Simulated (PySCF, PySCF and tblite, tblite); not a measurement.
# C3H13PSi2: a path driven as pyramidal inversion, and NMR exchange, part 2 of 2

PySCF and tblite. Atoms count from 0. Earlier steps stand in the parts before.

## 7. Shieldings, saddle of leg 1: B3LYP/pcSseg-1

What the job is given:

```
{"job": {"kind": "nmr", "xc": "B3LYP", "basis": "pcSseg-1", "pop": false}, "charge": 0, "multiplicity": 1}
C     -1.215365    -1.038590    -0.468452
C     -0.841352     0.441725    -0.468554
C     -2.092730     1.306017    -0.597108
Si     0.179729     0.889874     1.088143
Si     2.026450    -0.497782     1.344224
P      2.699903    -1.048606    -0.662300
H     -0.322219    -1.662891    -0.443563
H     -1.780926    -1.292854    -1.364699
H     -1.829407    -1.280700     0.397413
H     -0.215201     0.625858    -1.350441
H     -2.755820     1.143640     0.250093
H     -1.834311     2.361978    -0.628841
H     -2.638603     1.060315    -1.507484
H      0.537212     2.313663     1.001645
H     -0.697657     0.763260     2.262865
H      3.205328     0.112432     1.969066
H      1.791531    -1.753209     2.078757
H      3.824591    -1.608312    -1.137052
H      1.958847    -0.835817    -1.763712
```

The log of the run:

```text
coarse grid: 16192 points
cycle   1  E = -1042.3671437282  dE =  2.073e-01  |g| = 4.481e-01  |ddm| = 3.772e+00
cycle   2  E = -1042.3310346186  dE =  3.611e-02  |g| = 5.800e-01  |ddm| = 9.932e-01
cycle   3  E = -1042.4228677700  dE = -9.183e-02  |g| = 5.521e-02  |ddm| = 6.117e-01
cycle   4  E = -1042.4235271814  dE = -6.594e-04  |g| = 2.618e-02  |ddm| = 8.118e-02
cycle   5  E = -1042.4236875863  dE = -1.604e-04  |g| = 4.552e-03  |ddm| = 2.551e-02
cycle   6  E = -1042.4236924428  dE = -4.857e-06  |g| = 1.298e-03  |ddm| = 5.982e-03
final grid: 139240 points
cycle   7  E = -1042.4603372241  dE = -2.794e-05  |g| = 6.180e-03  |ddm| = 2.595e-02
cycle   8  E = -1042.4603308219  dE =  6.402e-06  |g| = 7.869e-03  |ddm| = 1.192e-02
cycle   9  E = -1042.4603468527  dE = -1.603e-05  |g| = 6.068e-04  |ddm| = 7.049e-03
cycle  10  E = -1042.4603469386  dE = -8.592e-08  |g| = 1.766e-04  |ddm| = 7.653e-04
cycle  11  E = -1042.4603469459  dE = -7.286e-09  |g| = 3.877e-05  |ddm| = 1.635e-04
cycle  12  E = -1042.4603469462  dE = -3.458e-10  |g| = 6.888e-06  |ddm| = 5.466e-05
converged SCF energy = -1042.4603469462

GIAO shielding tensors (ppm)
atom      isotropic    diamagn.    paramagn.     s11        s22        s33       span
  0 C      157.790     249.581     -91.791    140.825    151.572    180.974     40.150
  1 C      164.595     251.285     -86.690    157.754    167.241    168.790     11.037
  2 C      157.971     245.234     -87.263    142.415    148.874    182.623     40.208
  3 Si     394.441     881.832    -487.391    351.490    370.755    461.079    109.590
  4 Si     430.358     879.176    -448.818    396.283    435.236    459.554     63.271
  5 P      649.160     972.204    -323.044    473.988    572.677    900.814    426.826
  6 H       30.100      33.505      -3.405     24.085     30.366     35.848     11.763
  7 H       30.559      31.575      -1.017     26.701     27.780     37.195     10.494
  8 H       30.919      32.319      -1.400     27.882     28.768     36.107      8.225
  9 H       30.779      35.132      -4.353     26.274     30.424     35.638      9.364
 10 H       30.868      30.085       0.783     27.187     29.027     36.390      9.203
 11 H       30.411      29.716       0.695     25.579     28.498     37.157     11.578
 12 H       30.448      29.450       0.998     26.087     27.895     37.362     11.275
 13 H       27.877      30.521      -2.644     24.145     26.089     33.397      9.251
 14 H       28.175      30.761      -2.586     24.939     26.618     32.968      8.029
 15 H       26.883      28.038      -1.154     22.642     25.138     32.870     10.228
 16 H       26.661      28.944      -2.283     22.232     24.700     33.052     10.820
 17 H       30.957      31.126      -0.168     23.560     27.995     41.316     17.756
 18 H       31.558      35.028      -3.471     23.195     30.916     40.561     17.366
```

Wall time 14 s (1 thread of AMD EPYC 9R45, shared host); peak memory 1 GiB.

This run: HOMO -5.51 eV, LUMO -0.85 eV; dipole 0.96 D.

## 8. Shieldings, end: B3LYP/pcSseg-1

What the job is given:

```
{"job": {"kind": "nmr", "xc": "B3LYP", "basis": "pcSseg-1", "pop": false}, "charge": 0, "multiplicity": 1}
C     -1.297379    -1.016593    -0.552806
C     -0.859723     0.445564    -0.516992
C     -2.071162     1.359757    -0.669277
Si     0.137195     0.821885     1.076598
Si     2.107075    -0.408459     1.066422
P      2.848888    -0.584148    -1.048628
H     -0.439726    -1.685033    -0.484748
H     -1.825217    -1.238586    -1.480033
H     -1.966693    -1.236082     0.277121
H     -0.198817     0.615664    -1.377216
H     -2.759410     1.220619     0.162096
H     -1.769127     2.404234    -0.689024
H     -2.606318     1.141576    -1.593075
H      0.369554     2.271947     1.135354
H     -0.711029     0.500110     2.233707
H      3.217150     0.236066     1.779488
H      1.999131    -1.747149     1.669970
H      3.823396    -1.523030    -0.774913
H      1.946332    -1.557211    -1.430174
```

The log of the run:

```text
coarse grid: 16192 points
cycle   1  E = -1042.4115780627  dE =  1.075e-01  |g| = 4.365e-01  |ddm| = 3.717e+00
cycle   2  E = -1042.3762411655  dE =  3.534e-02  |g| = 5.681e-01  |ddm| = 9.533e-01
cycle   3  E = -1042.4637530168  dE = -8.751e-02  |g| = 5.177e-02  |ddm| = 5.860e-01
cycle   4  E = -1042.4643297718  dE = -5.768e-04  |g| = 2.484e-02  |ddm| = 7.777e-02
cycle   5  E = -1042.4644757773  dE = -1.460e-04  |g| = 4.612e-03  |ddm| = 2.424e-02
cycle   6  E = -1042.4644808652  dE = -5.088e-06  |g| = 9.872e-04  |ddm| = 5.657e-03
final grid: 139240 points
cycle   7  E = -1042.5014037522  dE = -2.729e-05  |g| = 6.212e-03  |ddm| = 2.394e-02
cycle   8  E = -1042.5013962267  dE =  7.525e-06  |g| = 8.144e-03  |ddm| = 1.258e-02
cycle   9  E = -1042.5014136413  dE = -1.741e-05  |g| = 6.040e-04  |ddm| = 7.511e-03
cycle  10  E = -1042.5014137227  dE = -8.141e-08  |g| = 1.715e-04  |ddm| = 6.910e-04
cycle  11  E = -1042.5014137295  dE = -6.848e-09  |g| = 3.572e-05  |ddm| = 1.485e-04
cycle  12  E = -1042.5014137298  dE = -2.699e-10  |g| = 7.847e-06  |ddm| = 5.173e-05
converged SCF energy = -1042.5014137298

GIAO shielding tensors (ppm)
atom      isotropic    diamagn.    paramagn.     s11        s22        s33       span
  0 C      158.404     249.186     -90.782    144.838    149.937    180.436     35.599
  1 C      164.742     251.061     -86.319    158.166    166.572    169.489     11.322
  2 C      157.326     244.895     -87.569    139.730    149.730    182.519     42.790
  3 Si     394.563     881.932    -487.369    358.495    365.421    459.773    101.277
  4 Si     426.977     881.109    -454.132    403.923    419.953    457.056     53.133
  5 P      604.138     967.960    -363.823    537.761    582.873    691.779    154.018
  6 H       30.636      33.497      -2.862     25.169     31.002     35.735     10.566
  7 H       30.526      31.233      -0.707     26.766     27.555     37.256     10.489
  8 H       30.967      32.098      -1.131     27.813     28.777     36.311      8.498
  9 H       30.787      34.518      -3.732     26.198     30.290     35.873      9.675
 10 H       30.860      29.919       0.941     27.168     29.029     36.383      9.216
 11 H       30.410      29.662       0.748     25.607     28.506     37.117     11.510
 12 H       30.475      29.234       1.241     26.103     27.905     37.416     11.313
 13 H       28.004      30.779      -2.775     24.285     26.472     33.256      8.971
 14 H       28.283      31.011      -2.728     25.072     26.708     33.069      7.997
 15 H       28.084      29.557      -1.472     24.453     25.853     33.947      9.495
 16 H       27.558      30.423      -2.865     23.820     25.471     33.383      9.563
 17 H       30.677      29.662       1.015     25.220     27.122     39.690     14.470
 18 H       30.882      32.479      -1.597     24.892     29.900     37.855     12.962
```

It took 14 s on 1 thread of AMD EPYC 9R45, shared host; peak memory 1 GiB.

In short: HOMO -7.17 eV, LUMO -0.42 eV; dipole 1.06 D.

## 9. The path in numbers

What the job is given:

```
{"job": {"smiles": "CC(C)[SiH2][SiH2]P", "charge": 0, "mult": 1, "motion": "inversion", "what": "phosphorus", "atoms": [5], "drives": [{"terms": [["t", [18, 4, 17, 5], 0.3333333333333333], ["t", [4, 17, 18, 5], 0.3333333333333333], ["t", [17, 18, 4, 5], 0.3333333333333333]], "neg": true, "n": 8}], "study": "path", "level": {"kind": "nmr", "xc": "B3LYP", "basis": "pcSseg-1"}, "fields": [80, 100, 600], "first": 3, "seed": 281, "kind": "path"}, "charge": 0, "multiplicity": 1}
C     -1.319426    -1.054466    -0.512639
C     -0.899788     0.412963    -0.542030
C     -2.127671     1.313801    -0.636912
Si     0.185681     0.842908     0.976718
Si     2.035281    -0.558433     1.079630
P      2.482260    -1.414253    -0.949056
H     -0.446960    -1.707978    -0.529914
H     -1.935924    -1.295056    -1.378390
H     -1.896890    -1.272776     0.384190
H     -0.300842     0.565332    -1.448745
H     -2.763389     1.183274     0.236461
H     -1.838208     2.360782    -0.692746
H     -2.714979     1.073937    -1.522765
H      0.548233     2.265915     0.876857
H     -0.644982     0.720813     2.182974
H      3.228198     0.117031     1.614240
H      1.867850    -1.752032     1.919818
H      3.831268    -1.602758    -0.729282
H      2.700484    -0.189754    -1.553309
```

The log of the run:

```text
stationary points (kcal/mol above the start)
  n  kind          group   xTB      DFT    lowest mode
  0  minimum      C1       0.00     0.00      14.9
  1  saddle       C1      23.45    25.36    -733.2
  2  minimum      C1       0.51    -0.31      26.7

GFN2-xTB energies: T/K, barrier G, reaction G (kcal/mol), k forward, k back (1/s)
 150.00    22.80     0.58    1.9e-21   1.35e-20
 200.00    22.83     0.61   4.71e-13   2.19e-12
 250.00    22.86     0.64   5.43e-08   1.97e-07
 298.15    22.88     0.66   0.000105   0.000321
 350.00    22.91     0.69      0.036      0.097
 400.00    22.94     0.71       2.43       5.96
 500.00    23.02     0.76        904   1.94e+03

B3LYP/pcSseg-1 + D3(BJ) energies: T/K, barrier G, reaction G (kcal/mol), k forward, k back (1/s)
 150.00    24.71    -0.24    3.1e-24   1.41e-24
 200.00    24.74    -0.21   3.82e-15   2.27e-15
 250.00    24.77    -0.18   1.15e-09   8.04e-10
 298.15    24.80    -0.15   4.14e-06   3.19e-06
 350.00    24.83    -0.13     0.0023    0.00191
 400.00    24.86    -0.11      0.219      0.192
 500.00    24.93    -0.06        132        124
```

Barriers by level (kcal/mol; entropies in cal/(mol K)). Zero-point and thermal terms come from xTB in every row. ΔG‡ leaves symmetry out; the rate counts one path; effective ΔG‡, where given, is the barrier that would give that rate by Eyring's equation alone:

```csv
level,ΔE‡,with zero-point,ΔH‡,ΔS‡,ΔG‡ (298 K),ΔE of reaction,k at 298 K (1/s),effective ΔG‡
GFN2-xTB,23.45,22.68,22.71,-0.6,22.88,0.50,0.00011,22.88
B3LYP/pcSseg-1 + D3(BJ),25.36,24.60,24.62,-0.6,24.80,-0.31,4.1e-06,24.80
```

Sites that the driver pairs across this motion, and where their lines would merge (no couplings; faster rotations or exchange between molecules can average them sooner):

```csv
nucleus,sites: shielding (ppm),proton frequency (MHz),spread (Hz),coalescence (K),lines at 298 K
31P,P5: 607.7; P5 (end): 604.1,600,866,557,–
29Si,Si4: 429.8; Si4 (end): 427.0,600,332,535,–
1H,H16: 28.03; H16 (end): 27.56,600,285,531,–
1H,H15: 27.69; H15 (end): 28.08,600,238,527,–
1H,"H6, H7, H8: 30.55; H6, H7, H8 (end): 30.71",600,94,508,–
1H,H18: 31.01; H18 (end): 30.88,600,76,504,–
13C,C0: 158.0; C0 (end): 158.4,600,63,500,–
13C,C1: 164.4; C1 (end): 164.7,600,56,497,–
```

Rows that set an atom against itself at the end compare its shielding in the two forms.

## 10. What came out

The summary covers parts 1 to 2.

```
                         quantity                               value
barrier (B3LYP/pcSseg-1 + D3(BJ))  ΔE‡ 25.4, ΔG‡(298 K) 24.8 kcal/mol
               barrier (GFN2-xTB)                   ΔE‡ 23.4 kcal/mol
                    rate at 298 K                         4.1e-06 s⁻¹
                  end of the path        -0.3 kcal/mol from the start
```

What this shows: DFT puts the top 25.4 kcal/mol above the start (xTB: 23.4); the rate from the DFT barrier is 4.1e-06 s⁻¹ at 298 K. An error of 1.4 kcal/mol changes that rate tenfold. 
